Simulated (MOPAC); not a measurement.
**PM6-D3 run of MoN2H3OF (SMILES [NH]=[Mo](=[NH])([OH])[F])**

Aim: the vertical ionisation energy of MoN2H3OF at PM6-D3, from 2 runs. 

The results are computed with MOPAC 23.2.5.

### Step 1. The molecule

The species is MoN2H3OF (8 atoms), meant as a singlet with charge 0. SMILES: `[NH]=[Mo](=[NH])([OH])[F]`. The shape was relaxed beforehand at PM6-D3. This is one conformer, not always the lowest.

Bond lengths: N1–Mo2 1.754 Å, Mo2–N3 1.754 Å, Mo2–O4 1.918 Å, Mo2–F5 1.926 Å, N1–H6 0.988 Å, N3–H7 0.988 Å, O4–H8 0.904 Å. Angles: N1–Mo2–N3 111.6°, N1–Mo2–O4 108.3°, N1–Mo2–F5 102.3°, N3–Mo2–O4 108.3°, N3–Mo2–F5 102.3°, O4–Mo2–F5 123.8°, Mo2–N1–H6 169.8°, Mo2–N3–H7 169.8°, Mo2–O4–H8 164.8°.

### Step 2. The harmonic vibrations at PM6-D3

File input.mop:

```
pm6-d3 thermo force charge=0 threads=1 aux(precision=6)
FH3MoN2O frequencies
[NH]=[Mo](=[NH])([OH])[F]
N     -1.085831 +1     0.985872 +1     0.505726 +1
Mo     0.042699 +1     0.017652 +1    -0.423688 +1
N      1.655517 +1     0.069433 +1     0.262682 +1
O     -0.563327 +1    -1.802356 +1    -0.398486 +1
F      0.247688 +1     1.057099 +1    -2.031541 +1
H     -1.584683 +1     1.562102 +1     1.134657 +1
H      2.491337 +1     0.199646 +1     0.773497 +1
H     -0.818575 +1    -2.632980 +1    -0.151004 +1
```

The run is started by

```bash
mopac input.mop
```

input.out:

```text
MOPAC v23.2.5
PM6-D3 CALCULATION RESULTS
[...]
           Empirical Formula: H3 N2 O Mo F  =     8 atoms
      MOLECULAR POINT GROUP   :   Cs
[...]
 DIPOLE           X         Y         Z       TOTAL
 POINT-CHG.    -1.197     1.761     3.378     3.993
 HYBRID         0.371    -0.547    -0.544     0.856
 SUM           -0.825     1.214     2.834     3.192
          GRADIENT NORM =   0.05630
[...]
          ZERO POINT ENERGY      24.756 KCAL/MOL
[...]
 FREQUENCY           144.40         Mo2 -- O 4         +46.1% (176.6%)      0.1%
[...]
 FREQUENCY           204.65         Mo2 -- O 4         +20.3% (118.2%)      0.0%
[...]
 FREQUENCY          1036.95         N 3 -- H 7         +39.3% ( 66.2%)      4.7%
[...]
 FREQUENCY          2440.98         O 4 -- H 8         +99.5% (100.0%)     99.8%
[...]
 FREQUENCY          2869.28         N 3 -- H 7         +49.4% ( 70.7%)    100.0%
[...]
 FREQUENCY          2871.59         N 1 -- H 6         +49.4% ( 70.7%)    100.0%
[...]
   TEMP. (K)   PARTITION FUNCTION   H.O.F.    ENTHALPY  HEAT CAPACITY ENTROPY
                                   KCAL/MOL   CAL/MOLE    CAL/K/MOL  CAL/K/MOL
 298.00  VIB.     0.1324D+02                  2298.7564    16.0031    12.8472
         ROT.     0.1508D+06                   888.2803     2.9808    26.6756
         INT.     0.1996D+07                  3187.0367    18.9839    39.5228
         TRA.     0.1993D+28                  1480.4672     4.9680    41.1533
         TOT.                      -83.713    4667.5038    23.9519    80.6762
 200.00  VIB.     0.3814D+01                   965.6942    11.0310     7.4888
         ROT.     0.8291D+05                   596.1613     2.9808    25.4870
[...]
           FORCE CONSTANT IN CARTESIAN COORDINATES (Millidynes/A)
    ATOM   CHEMICAL       X               Y               Z
   NUMBER   SYMBOL  FORCE CONSTANT  FORCE CONSTANT  FORCE CONSTANT
      1       N       11.192286        1.617300        1.688806
      2      Mo        9.553567        8.666272        6.355782
      3       N        2.357310       10.452285        1.688798
      4       O        0.827708        1.311368        4.598678
      5       F        0.391055        0.546540        2.715256
      6       H        4.459387        0.516865        0.478622
      7       H        0.587850        4.388405        0.478619
      8       H        0.262305        0.451743        2.970258
[...]
 * JOB ENDED NORMALLY *
[...]
```

Wall time 0.1 s (1 thread of Intel Xeon 6975P-C (Granite Rapids), shared host).

### Step 3. The doublet cation: the energy at PM6-D3

File mol.mop:

```
DISP 1SCF UHF CHARGE=1 DOUBLET PM6-D3 AUX(PRECISION=6) THREADS=1
FH3MoN2O charge 1

N     -1.085831 1     0.985872 1     0.505726 1
Mo     0.042699 1     0.017652 1    -0.423688 1
N      1.655517 1     0.069433 1     0.262682 1
O     -0.563327 1    -1.802356 1    -0.398486 1
F      0.247688 1     1.057099 1    -2.031541 1
H     -1.584683 1     1.562102 1     1.134657 1
H      2.491337 1     0.199646 1     0.773497 1
H     -0.818575 1    -2.632980 1    -0.151004 1
```

The run is started by

```bash
mopac mol.mop
```

mol.out:

```text
MOPAC v23.2.5
PM6-D3 CALCULATION RESULTS
[...]
           Empirical Formula: H3 N2 O Mo F  =     8 atoms
      MOLECULAR POINT GROUP   :   Cs
[...]
     SCF FIELD WAS ACHIEVED
[...]
                              SUM =        111.10790 KCAL/MOL = FINAL HEAT OF FORMATION
          TOTAL ENERGY            =      -1349.00402 EV
          ELECTRONIC ENERGY       =      -3572.33048 EV
          CORE-CORE REPULSION     =       2223.32646 EV
          COSMO AREA              =        116.94 SQUARE ANGSTROMS
          COSMO VOLUME            =        103.85 CUBIC ANGSTROMS
          IONIZATION POTENTIAL    =         15.926578 EV
          ALPHA SOMO LUMO (EV)    =        -16.555 -5.153
          BETA  SOMO LUMO (EV)    =        -15.927 -7.914
          NO. OF ALPHA ELECTRONS  =         16
          NO. OF BETA  ELECTRONS  =         15
          MOLECULAR WEIGHT        =        161.9749         POINT GROUP:  Cs
[...]
                             CARTESIAN COORDINATES
   1    N       -1.085831000     0.985872000     0.505726000
   2   Mo        0.042699000     0.017652000    -0.423688000
   3    N        1.655517000     0.069433000     0.262682000
   4    O       -0.563327000    -1.802356000    -0.398486000
   5    F        0.247688000     1.057099000    -2.031541000
   6    H       -1.584683000     1.562102000     1.134657000
   7    H        2.491337000     0.199646000     0.773497000
   8    H       -0.818575000    -2.632980000    -0.151004000
           Empirical Formula: H3 N2 O Mo F  =     8 atoms
      MOLECULAR POINT GROUP   :   Cs
[...]
              NET ATOMIC CHARGES AND DIPOLE CONTRIBUTIONS
  ATOM NO.   TYPE          CHARGE      No. of ELECS.   s-Pop       p-Pop       d-Pop
    1          N          -0.080805        5.0808     1.54494     3.53587
    2         Mo           1.250303        4.7497     0.20272     0.51090     4.03608
    3          N          -0.080771        5.0808     1.54495     3.53582
    4          O          -0.538885        6.5389     1.60346     4.93543
    5          F          -0.410136        7.4101     1.93607     5.47407
    6          H           0.247454        0.7525     0.75255
    7          H           0.247457        0.7525     0.75254
    8          H           0.365383        0.6346     0.63462
 DIPOLE           X         Y         Z       TOTAL
 POINT-CHG.     0.414    -0.451     6.361     6.391
 HYBRID        -0.296    -0.462    -1.599     1.690
 SUM            0.118    -0.913     4.763     4.851
[...]
                    (S**2)  =    0.885174
[...]
 * JOB ENDED NORMALLY *
[...]
```

It took 0.04 s on 1 thread of Intel Xeon 6975P-C (Granite Rapids), shared host.

### Step 4. Outcome

Level: PM6-D3.

```
                                          quantity           value
                  run 2, PM6-D3: heat of formation  -83.7 kcal/mol
         run 2, PM6-D3: lowest harmonic wavenumber        144 cm⁻¹
        run 2, PM6-D3: highest harmonic wavenumber       2872 cm⁻¹
                  run 2, PM6-D3: zero-point energy    103.6 kJ/mol
                      doublet cation: total energy    -49.57498 Eh
        doublet cation: HOMO energy (over α and β)       -15.93 eV
        doublet cation: LUMO energy (over α and β)        -7.91 eV
                 doublet cation: dispersion energy    -4.81 kJ/mol
                 doublet cation: heat of formation  111.1 kcal/mol
                              doublet cation: ⟨S²⟩           0.885
vertical ionisation energy (to the doublet cation)        8.448 eV
```

**Reading.** Removing an electron at fixed nuclei costs 8.45 eV (815 kJ/mol). All 18 modes (run 2, PM6-D3) are real, so the shape is a minimum at this level. ⟨S²⟩ (doublet cation) is 0.89 where a pure doublet has 0.75: the reference is spin-contaminated.
